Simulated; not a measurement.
**HfRh3 (Pm-3m): equation of state with a fit, by script**

Where is the equilibrium volume of HfRh3 (Pm-3m), and how stiff is it? A script is to give an equation of state with a fit; the system is HfRh3 (Pm-3m).

Computed with an electronic-structure code through its Python package. Level of theory: DFT PBE, plane waves, PAW.

### Step 1. Starting point

The structure is cubic, space group Pm-3m (No. 221). The conventional cell has a = 3.911 Å, b = 3.911 Å, c = 3.911 Å, α = 90.00°, β = 90.00°, γ = 90.00°. Hf (site symmetry m-3m) is surrounded by 12 Rh at 2.77 Å. Rh (site symmetry 4/mmm) is surrounded by 4 Hf at 2.77 Å and 8 Rh at 2.77 Å.

The script holds or builds the structure itself.

### Step 2. The script

Input file hfrh3.py:

```python
# -*- coding: utf-8 -*-
"""Bulk modulus of HfRh3 from an E(V) curve."""

import dft as az
import numpy as np
from pymatgen.analysis.eos import EOS

VECTORS = np.array([
    [3.911, 0.0, 0.0],
    [0.0, 3.911, 0.0],
    [0.0, 0.0, 3.911],
])
SITES = [
    ("Hf", (0.0, 0.0, 0.0)),
    ("Rh", (0.0, 0.5, 0.5)),
    ("Rh", (0.5, 0.0, 0.5)),
    ("Rh", (0.5, 0.5, 0.0)),
]


def make_crystal(cell):
    crystal = az.Crystal(lattice=az.Lattice.of(cell))
    for symbol, position in SITES:
        crystal = crystal.atom(symbol, position)
    return crystal

# uniform scaling of the cell
volumes, energies, pressures = [], [], []
for scale in np.linspace(0.94, 1.06, 7):
    cell = VECTORS * scale ** (1 / 3)
    calc = (
        make_crystal(cell).calculation()
        .functional("pbe")
        .basis(18 * az.Ha)
        .occupations("Marzari-Vanderbilt", width=0.1)
        .kpoints(6, 6, 6)
        .stress()
    )
    data = calc.run().report
    volumes.append(abs(np.linalg.det(cell)) / len(SITES))
    energies.append(data["free_energy_ev"] / len(SITES))
    pressures.append(np.trace(data["stress_gpa"]) / 3)
    print(f"V = {volumes[-1]:8.4f} A^3/atom  F = {energies[-1]:.5f} eV/atom  P = {pressures[-1]:8.3f} GPa")

for form in ["murnaghan"]:
    fit = EOS(eos_name=form).fit(volumes, energies)
    print(f"{form:18s} V0 {fit.v0:8.4f} A^3/atom  B0 {fit.b0_GPa:7.1f} GPa  B1 {fit.b1:5.2f}")
```

### Step 3. What the engine is handed

The engine receives this input (first run):

```yaml
crystal:
  lattice:
    - [3.831161271186561, 0.0, 0.0]
    - [0.0, 3.831161271186561, 0.0]
    - [0.0, 0.0, 3.831161271186561]
  atoms:
    - { symbol: Hf, position: [0.0, 0.0, 0.0] }
    - { symbol: Rh, position: [0.0, 0.5, 0.5] }
    - { symbol: Rh, position: [0.5, 0.0, 0.5] }
    - { symbol: Rh, position: [0.5, 0.5, 0.0] }
basis:
  ecutwfc: 489.804952427784
kpoints:
  mp_grid:
    grid: [6, 6, 6]
hamiltonian:
  xc: pbe
scf:
  occupations:
    method: cold
    width: 0.1
output:
  stress: true
```

### Step 4. Running it

The run is started by

```
python hfrh3.py
```

The log of the run:

```text
V =  14.0583 A^3/atom  F = -8733.13930 eV/atom  P =   23.866 GPa
V =  14.3574 A^3/atom  F = -8733.17763 eV/atom  P =   17.315 GPa
V =  14.6565 A^3/atom  F = -8733.20438 eV/atom  P =   11.454 GPa
V =  14.9556 A^3/atom  F = -8733.22078 eV/atom  P =    6.209 GPa
V =  15.2547 A^3/atom  F = -8733.22791 eV/atom  P =    1.520 GPa
V =  15.5538 A^3/atom  F = -8733.22676 eV/atom  P =   -2.671 GPa
V =  15.8529 A^3/atom  F = -8733.21821 eV/atom  P =   -6.414 GPa
murnaghan          V0  15.3598 A^3/atom  B0   218.9 GPa  B1  4.58
```

Wall time 24 s (1 thread, shared host).

### Step 5. What changed from run to run

The engine's inputs for some of the other runs:

Run 3, against run 1:

```diff
@@ -3,3 +3,3 @@
-    - [3.831161271186561, 0.0, 0.0]
-    - [0.0, 3.831161271186561, 0.0]
-    - [0.0, 0.0, 3.831161271186561]
+    - [3.88475088695132, 0.0, 0.0]
+    - [0.0, 3.88475088695132, 0.0]
+    - [0.0, 0.0, 3.88475088695132]
```

Run 5, against run 1:

```diff
@@ -3,3 +3,3 @@
-    - [3.831161271186561, 0.0, 0.0]
-    - [0.0, 3.831161271186561, 0.0]
-    - [0.0, 0.0, 3.831161271186561]
+    - [3.936901417089602, 0.0, 0.0]
+    - [0.0, 3.936901417089602, 0.0]
+    - [0.0, 0.0, 3.936901417089602]
```

Run 6, against run 1:

```diff
@@ -3,3 +3,3 @@
-    - [3.831161271186561, 0.0, 0.0]
-    - [0.0, 3.831161271186561, 0.0]
-    - [0.0, 0.0, 3.831161271186561]
+    - [3.962466428340713, 0.0, 0.0]
+    - [0.0, 3.962466428340713, 0.0]
+    - [0.0, 0.0, 3.962466428340713]
```

Lines on the test bed's own set-up are left out of the output.

A comment line of the script is reworded here; the code is as run.

### Step 6. Run by run

One row for each of the 7 runs:

```csv
run,volume (Å³/atom),energy from run 5 (meV/atom),pressure (GPa),SCF cycles,CPU time (s)
1,14.058,88.61,23.87,7,3.2
2,14.357,50.28,17.32,7,3.2
3,14.656,23.53,11.45,7,3
4,14.956,7.13,6.21,7,2.9
5,15.255,0.00,1.52,7,2.9
6,15.554,1.15,-2.67,7,3
7,15.853,9.70,-6.41,7,3.3
```

Energies are free energies F = E - TS of the smeared occupations. 

### Step 7. Outcome

```
                      quantity           value
                 runs compared               7
               range of energy  88.61 meV/atom
lowest point, volume (Å³/atom)          15.255
      equilibrium volume (fit)   15.36 Å³/atom
            bulk modulus (fit)         219 GPa
```

**Reading.** A third-order Birch-Murnaghan fit through the 7 points (the script's own form differs a little) has its minimum at 15.36 Å³ an atom, 2.7 % above the typed cell, with a bulk modulus of 219 GPa and dB/dP = 4.7. From that minimum the energy rises by 89.1 meV an atom on the compressed side and 10.2 meV on the expanded side. Caveats:
- The mesh is modest for a metal, so energies can be off by several to tens of meV an atom and pressures by half a GPa or more; differences at equal mesh fare better.
- Pressure is positive in compression.
- Spin-orbit coupling, which matters for elements this heavy, is left out.
- At these settings the cell as given stands under about 6 GPa, so it isn't at this functional's equilibrium volume.
